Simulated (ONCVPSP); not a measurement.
**An ONCV potential for Ni, from input to tests**

Aim: build the potential from the settings below, then test how well it stands in for the atom: other configurations, scattering, ghost states and the plane-wave cutoff that it needs.

Method: ONCVPSP 4.0.1.1 (patched build), PBEsol, scalar-relativistic.

### Step 1. Starting point

Typed settings, in words:

```
element                 : nickel (Ni, Z = 28)
type                    : optimised norm-conserving Vanderbilt (ONCV)
frozen core             : [Ne] 3s2
valence charge          : 16
reference configuration : 3p6 3d8 4s2
partial waves           : 4s: rc 2.30 bohr, ncon 3, nbas 6, qcut 2.4 1/bohr, 2 projectors, debl 0.5 Ha; 3p: rc 1.05 bohr, ncon 5, nbas 8, qcut 15.1 1/bohr, 2 projectors, debl 3 Ha; 3d: rc 1.15 bohr, ncon 4, nbas 9, qcut 15.1 1/bohr, 2 projectors, debl 0.7 Ha
local potential         : polynomial inside 0.75 bohr (lpopt 5, dvloc0 0 Ha)
core correction         : Teter function, fcfact 5, rcfact 1.25
```

### Step 2. Generating the potential

Contents of Ni.dat:

```
# ATOM AND REFERENCE CONFIGURATION
# atsym  z   nc   nv     iexc    psfile
  Ni 28.00    4    3  -116133      upf
#
#   n    l    f
    1    0    2.00
    2    0    2.00
    2    1    6.00
    3    0    2.00
    3    1    6.00
    3    2    8.00
    4    0    2.00
#
# PSEUDOPOTENTIAL AND OPTIMIZATION
# lmax
    2
#
#   l,   rc,      ep,       ncon, nbas, qcut
    0    2.30    0.00    3    6    2.40
    1    1.05    0.00    5    8   15.10
    2    1.15    0.00    4    9   15.10
#
# LOCAL POTENTIAL
# lloc, lpopt,  rc(5),   dvloc0
    4    5    0.75    0.00
#
# VANDERBILT-KLEINMAN-BYLANDER PROJECTORs
# l, nproj, debl
    0    2    0.50
    1    2    3.00
    2    2    0.70
#
# MODEL CORE CHARGE
# icmod, fcfact, rcfact
    3    5.00    1.25
#
# LOG DERIVATIVE ANALYSIS
# epsh1, epsh2, depsh
   -4.00    5.00    0.02
#
# OUTPUT GRID
# rlmax, drl
    6.00    0.01
#
# TEST CONFIGURATIONS
# ncnf
    4
# nvcnf
#   n    l    f
    3
    3    1    6.00
    3    2    8.00
    4    0    1.00
#
    3
    3    1    6.00
    3    2    8.00
    4    0    0.00
#
    3
    3    1    6.00
    3    2    7.00
    4    0    0.00
#
    3
    3    1    6.00
    3    2    9.00
    4    0    0.00
#
```

Started as:

```sh
$ oncvpsp.x < Ni.dat > Ni.out
```

What the program wrote to Ni.out (without the consistency checks and plot data):

```text
ONCVPSP  (Optimized Norm-Conservinng Vanderbilt PSeudopotential)
scalar-relativistic version 4.0.1.1, modified

#   n    l    f        energy (Ha)
    1    0    2.00    -3.0150409E+02
    2    0    2.00    -3.6045957E+01
    2    1    6.00    -3.1022624E+01
    3    0    2.00    -4.0709978E+00
    3    1    6.00    -2.6185621E+00
    3    2    8.00    -3.2709799E-01
    4    0    2.00    -2.0809704E-01

Reference configufation results
  iterations    31
  all-electron total energy (Ha)   -1.51923584D+03

Begin loop to  construct optimized pseudo wave functions
and semi-local pseudopoentials for all angular momenta

   Wellstate for l =  0  n =  5
     eigenvalue =   0.2919
     asymptotic potential =   0.7919
     half-point radius =  6.3941

Calculating optimized projector #   1

 for l=   0

    Fraction of norm inside rc  0.373167
    Optimizing pswf for qcut=   2.40 a_B^-1,  ecut=   2.89 Ha
    Residual kinetic energy error=  3.83D-03 Ha

    Energy error per electron        Cutoff
         Ha          eV             Ha
         0.01000     0.27211        2.01
         0.00100     0.02721        7.77
         0.00010     0.00272       17.79
         0.00001     0.00027       38.28

Calculating optimized projector #   2

 for l=   0

    Fraction of norm inside rc  0.176775
    Optimizing pswf for qcut=   2.40 a_B^-1,  ecut=   2.89 Ha
    Residual kinetic energy error=  5.07D-03 Ha

    Energy error per electron        Cutoff
         Ha          eV             Ha
         0.01000     0.27211        2.31
         0.00100     0.02721        4.50
         0.00010     0.00272       16.19
         0.00001     0.00027       36.06

   Wellstate for l =  1  n =  4
     eigenvalue =   0.3814
     asymptotic potential =   0.8814
     half-point radius =  2.6954

Calculating optimized projector #   1

 for l=   1

    Fraction of norm inside rc  0.822065
    Optimizing pswf for qcut=  15.10 a_B^-1,  ecut= 114.03 Ha
    Residual kinetic energy error=  7.10D-07 Ha

    Energy error per electron        Cutoff
         Ha          eV             Ha
         0.01000     0.27211       30.88
         0.00100     0.02721       67.37
         0.00010     0.00272       87.09
         0.00001     0.00027      100.37

Calculating optimized projector #   2

 for l=   1

    Fraction of norm inside rc  0.051678
    Optimizing pswf for qcut=  15.10 a_B^-1,  ecut= 114.03 Ha
    Residual kinetic energy error=  1.50D-07 Ha

    Energy error per electron        Cutoff
         Ha          eV             Ha
         0.01000     0.27211       24.54
         0.00100     0.02721       34.20
         0.00010     0.00272       74.21
         0.00001     0.00027       92.05

   Wellstate for l =  2  n =  4
     eigenvalue =   0.3729
     asymptotic potential =   0.8729
     half-point radius =  5.6096

Calculating optimized projector #   1

 for l=   2

    Fraction of norm inside rc  0.696228
    Optimizing pswf for qcut=  15.10 a_B^-1,  ecut= 113.99 Ha
    Residual kinetic energy error=  4.32D-07 Ha

    Energy error per electron        Cutoff
         Ha          eV             Ha
         0.01000     0.27211       67.38
         0.00100     0.02721       81.25
         0.00010     0.00272       92.31
         0.00001     0.00027      100.68

Calculating optimized projector #   2

 for l=   2

    Fraction of norm inside rc  0.050493
    Optimizing pswf for qcut=  15.10 a_B^-1,  ecut= 113.99 Ha
    Residual kinetic energy error=  2.30D-08 Ha

    Energy error per electron        Cutoff
         Ha          eV             Ha
         0.01000     0.27211       52.18
         0.00100     0.02721       69.19
         0.00010     0.00272       83.20
         0.00001     0.00027       94.22

Construct Vanderbilt / Kleinmman-Bylander projectors

B matrix Hermiticity error, ll=   0
   1   2    1.5879E-05

  Orthonormal projector coefficients  1.0148E+01  1.0574E+00

B matrix Hermiticity error, ll=   1
   1   2    4.0999E-04

  Orthonormal projector coefficients  1.0756E+01  1.4650E+00

B matrix Hermiticity error, ll=   2
   1   2    5.7790E-05

  Orthonormal projector coefficients -8.7805E+00 -2.7157E+00

Model core correction analysis
  based on d2Exc/dn_idn_j

d2excae - all-electron derivatives

   -3.827555D-02   -2.886828D-02   -2.273744D-03
   -2.886851D-02   -2.659900D-02   -6.760615D-03
   -2.273618D-03   -6.759041D-03   -3.281334D-02

d2excps - pseudofunction derivatives with no core correction

   -4.434444D-02   -3.550953D-02   -2.563382D-03
   -3.550986D-02   -3.112392D-02   -7.049107D-03
   -2.563283D-03   -7.047533D-03   -3.220078D-02

rms 2nd derivative error    4.030847E-03

rmatch, rhocmatch    0.3871   53.3795

Teter function model core charge with specified parameters

d2excps - pseudofunction derivatives with core correction

   -4.195751D-02   -3.410400D-02   -2.521960D-03
   -3.410428D-02   -3.020472D-02   -7.027297D-03
   -2.521859D-03   -7.025723D-03   -3.220013D-02

rms 2nd derivative error    3.018933E-03

Pseudoatom total energy -126.344715

Diagnostic tests using Vanderbilt-Kleinman-Bylander pseudopotentials
  1 or more projectors used as specified by nproj input data

   l    rcore       rmatch      e in        delta e   norm test  slope test

   0   2.3016541   2.3715373  -0.2080970   0.0000342   1.0000567   1.0013585
   0   2.3016541   2.3715373   0.2919030   0.0000761   1.0000972   1.0000972

   1   1.0512465   1.0831647  -2.6185621  -0.0000060   1.0001861   1.0002183
   1   1.0512465   1.0831647   0.3814379   0.0000619   1.0004287   1.0004287

   2   1.1568373   1.1919613  -0.3270980  -0.0000064   1.0001332   1.0001414
   2   1.1568373   1.1919613   0.3729020  -0.0000070   1.0002500   1.0002500

 Testing for bound ghosts
   n   l    E NL Schr. Eq   E Basis Diag.   E Cutoff

       0                       -6.958567     23.60  WARNING - GHOST(-)
   1   0       -0.208063       -0.204393     23.60

   2   1       -2.618568       -2.618335    274.28

   3   2       -0.327104       -0.318364    331.11

 Testing for highly-localized positive-energy ghosts
       l    <radius>/rc     E Basis Diag.   E Cutoff

Test configuration 0

   n   l     f        eae           eps        diff
   1   0  2.0000 -301.50409289
   2   0  2.0000  -36.04595739
   2   1  6.0000  -31.02262425
   3   0  2.0000   -4.07099776
   3   1  6.0000   -2.61856205   -2.61856802   -5.97D-06
   3   2  8.0000   -0.32709799   -0.32710438   -6.39D-06
   4   0  2.0000   -0.20809704   -0.20806279    3.42D-05

    Total energies and differences
      AE_ref= -1.51923584D+03  AE_tst= -1.51923584D+03  dif=  0.00D+00
      PS_ref= -1.26344715D+02  PS_tst= -1.26344715D+02  dif= -1.28D-13
      PSP excitation error=  1.28D-13

Test configuration 1

   n   l     f        eae           eps        diff
   1   0  2.0000 -301.84076310
   2   0  2.0000  -36.37529413
   2   1  6.0000  -31.35257772
   3   0  2.0000   -4.40592003
   3   1  6.0000   -2.95400625   -2.95386410    1.42D-04
   3   2  8.0000   -0.65982914   -0.66029136   -4.62D-04
   4   0  1.0000   -0.48425497   -0.48483817   -5.83D-04

    Total energies and differences
      AE_ref= -1.51923584D+03  AE_tst= -1.51889271D+03  dif=  3.43D-01
      PS_ref= -1.26344715D+02  PS_tst= -1.26001347D+02  dif=  3.43D-01
      PSP excitation error= -2.33D-04

Test configuration 2

   n   l     f        eae           eps        diff
   1   0  2.0000 -302.23184236
   2   0  2.0000  -36.75496809
   2   1  6.0000  -31.73320281
   3   0  2.0000   -4.79274460
   3   1  6.0000   -3.34120912   -3.34210836   -8.99D-04
   3   2  8.0000   -1.04147512   -1.04379583   -2.32D-03

    Total energies and differences
      AE_ref= -1.51923584D+03  AE_tst= -1.51825836D+03  dif=  9.77D-01
      PS_ref= -1.26344715D+02  PS_tst= -1.25365517D+02  dif=  9.79D-01
      PSP excitation error= -1.72D-03

Test configuration 3

   n   l     f        eae           eps        diff
   1   0  2.0000 -302.98356898
   2   0  2.0000  -37.52766068
   2   1  6.0000  -32.50392377
   3   0  2.0000   -5.52157176
   3   1  6.0000   -4.06174897   -4.06519743   -3.45D-03
   3   2  7.0000   -1.72832343   -1.73095167   -2.63D-03

    Total energies and differences
      AE_ref= -1.51923584D+03  AE_tst= -1.51688258D+03  dif=  2.35D+00
      PS_ref= -1.26344715D+02  PS_tst= -1.23987152D+02  dif=  2.36D+00
      PSP excitation error= -4.30D-03

Test configuration 4

   n   l     f        eae           eps        diff
   1   0  2.0000 -301.62592916
   2   0  2.0000  -36.13637409
   2   1  6.0000  -31.11603154
   3   0  2.0000   -4.18954863
   3   1  6.0000   -2.74324460   -2.74261318    6.31D-04
   3   2  9.0000   -0.47573168   -0.47745162   -1.72D-03

    Total energies and differences
      AE_ref= -1.51923584D+03  AE_tst= -1.51900561D+03  dif=  2.30D-01
      PS_ref= -1.26344715D+02  PS_tst= -1.26114851D+02  dif=  2.30D-01
      PSP excitation error=  3.64D-04
```

Wall time 6.3 s (1 thread of Neoverse-N1, shared host).

Partial waves on a coarse radial grid (AE all-electron, PS pseudo):

```
r (bohr)    3p AE   3p PS   3d AE   3d PS
   0.115  -0.6326  0.0952  0.1275  0.0351
   0.230  -0.2634  0.3534  0.4476  0.2315
   0.345   0.4543  0.6937  0.7321  0.5728
   0.460   0.9635  1.0011  0.9045  0.8927
   0.575   1.1895  1.1807  0.9744  1.0520
   0.690   1.2120  1.2074  0.9741  1.0491
   0.805   1.1213  1.1209  0.9331  0.9686
   0.920   0.9814  0.9813  0.8720  0.8803
   1.035   0.8296  0.8295  0.8029  0.8034
   1.150   0.6854  0.6853  0.7327  0.7326
   1.265   0.5574  0.5573  0.6651  0.6650
   1.380   0.4482  0.4481  0.6018  0.6017
   1.495   0.3574  0.3574  0.5435  0.5435
   1.610   0.2833  0.2833  0.4906  0.4905
   1.725   0.2235  0.2235  0.4427  0.4426
   1.840   0.1757  0.1757  0.3995  0.3995
   1.955   0.1377  0.1377  0.3607  0.3607
   2.070   0.1077  0.1077  0.3259  0.3258
   2.185   0.0841  0.0841  0.2945  0.2945
   2.300   0.0655  0.0655  0.2663  0.2662
   2.415   0.0510  0.0510  0.2409  0.2408
   2.530   0.0397  0.0396  0.2180  0.2180
   2.645   0.0308  0.0308  0.1973  0.1973
   2.760   0.0239  0.0239  0.1787  0.1787
   2.875   0.0185  0.0185  0.1619  0.1619
   2.990   0.0144  0.0144  0.1467  0.1466
```

Densities times 4π (e/bohr³); a dash where the program caps the true core:

```
r (bohr)  pseudo valence  true core  model core
   0.115           4.954          –         223
   0.345           46.42      99.32       48.83
   0.575           52.22      11.59       1.125
   0.805           23.38      4.164     0.00559
   1.035           8.843      1.172   0.0002255
   1.265           3.554      0.292   1.812e-05
   1.495           1.591     0.0696           0
   1.725          0.8288    0.01634           0
   1.955          0.5002   0.003833           0
   2.185          0.3286  0.0009019           0
   2.415          0.2229  0.0002132           0
   2.645          0.1547  5.081e-05           0
   2.875          0.1087  1.216e-05           0
```

### Step 3. Transferability, from the output's test configurations

Excitation and ionisation energies from 3p6 3d8 4s2, with the error of the potential.

```csv
valence configuration,charge,ΔE all-electron (eV),error AE − PS (meV)
3p6 3d8 4s1,+1,9.337,-6.3
3p6 3d8 4s0,+2,26.599,-47
3p6 3d7 4s0,+3,64.036,-117
3p6 3d9 4s0,+1,6.265,+9.9
```

### Step 4. Scattering by logarithmic derivatives

Taken from the files of the generation run. The phase is arctan(r·R′/R) of the radial function R, unwrapped, with energies in Ha. A pole is an energy at which the radial function vanishes at the test radius. The pseudo phase is shifted by a multiple of π to meet the all-electron one at the reference energy. Levels narrower than the energy grid can be missing from the poles. The last column is the largest difference on the grid between −0.5 and +0.5 Ha.

| channel | radius (bohr) | reference (Ha) | poles AE | poles PS | window around the reference with phases within 0.05 rad (Ha) | largest difference near zero (rad) |
| --- | --- | --- | --- | --- | --- | --- |
| s | 2.33 | -0.21 | 1.01 | 1.01, 4.67 | below 2.5 | 0.000 |
| p | 1.06 | -2.62 | -0.68 | -0.68 | the whole range | 0.000 |
| d | 1.17 | -0.33 | 1.01 | 1.01 | the whole range | 0.000 |

Phases (rad) along the scan:

```
E (Ha)    s AE    s PS    d AE    d PS
 -3.98   1.390   1.377   1.107   1.107
 -3.50   1.361   1.359   1.051   1.051
 -3.02   1.336   1.335   0.971   0.971
 -2.54   1.302   1.301   0.851   0.851
 -2.06   1.251   1.250   0.650   0.650
 -1.58   1.161   1.161   0.285   0.285
 -1.10   0.963   0.963  -0.307  -0.307
 -0.62   0.288   0.288  -0.872  -0.872
 -0.14  -0.963  -0.963  -1.210  -1.210
  0.34  -1.372  -1.372  -1.404  -1.404
  0.82  -1.528  -1.528  -1.531  -1.531
  1.30  -1.628  -1.629  -1.625  -1.625
  1.78  -1.726  -1.729  -1.705  -1.705
  2.26  -1.881  -1.898  -1.782  -1.782
  2.74  -2.338  -2.513  -1.865  -1.864
  3.22  -3.816  -4.104  -1.962  -1.962
  3.70  -4.365  -4.485  -2.089  -2.089
  4.18  -4.522  -4.618  -2.271  -2.270
  4.66  -4.598  -4.711  -2.549  -2.546
```

### Step 5. Plane-wave cutoff and ghosts

From the same output: the cutoffs (Ha) at which the residual kinetic energy of the hardest occupied pseudo-wave falls to 1 and 0.1 mHa per electron are 81 Ha and 92 Ha.

The program's own ghost test: GHOST(-) flagged for s at -189.4 eV; no localised positive-energy state flagged.

Cutoff (Ha) at which the first wave of each channel reaches a given error (Ha per electron):

```
  error     s      p      d
1.0e-02   2.0   30.9   67.4
3.2e-03   3.1   47.6   74.8
1.0e-03   7.8   67.4   81.3
3.2e-04  15.2   78.2   87.1
1.0e-04  17.8   87.1   92.3
3.2e-05  26.3   93.9   96.9
1.0e-05  38.3  100.4  100.7
```

### Step 6. What came out

| quantity | value |
| --- | --- |
| cutoffs for 1 and 0.1 mHa per electron, occupied waves | 81 Ha and 92 Ha |
| bound ghosts | s at -189.35 eV |
| GHOST(+) flags | none at low energy |
| largest test error (AE − PS) | -117 meV, for 3p6 3d7 4s0 |
| largest phase difference near zero energy, channels read | 0.000 rad |
| rms error of d²Exc/dn², without and with the model core | 4.03 and 3.02 mHa |

What this shows: It has a bound ghost (s), a state that the atom doesn't have, and that rules the file out. The worst unpolarised test, 3p6 3d7 4s0, is off by 117 meV on 64.0 eV; by total energies transferability rates as fair for so large an energy. That test lies far up in energy; among those under 40 eV, nearer to bonding, the largest error is 47 meV. By its cutoff, 81 Ha for the looser tolerance, it is very hard. At the looser tolerance the 3d wave is the slowest; 3p needs 67 Ha. Near zero energy the phases of the channels with partial waves agree within 0.001 rad. All of this concerns the isolated atom, not yet a solid.
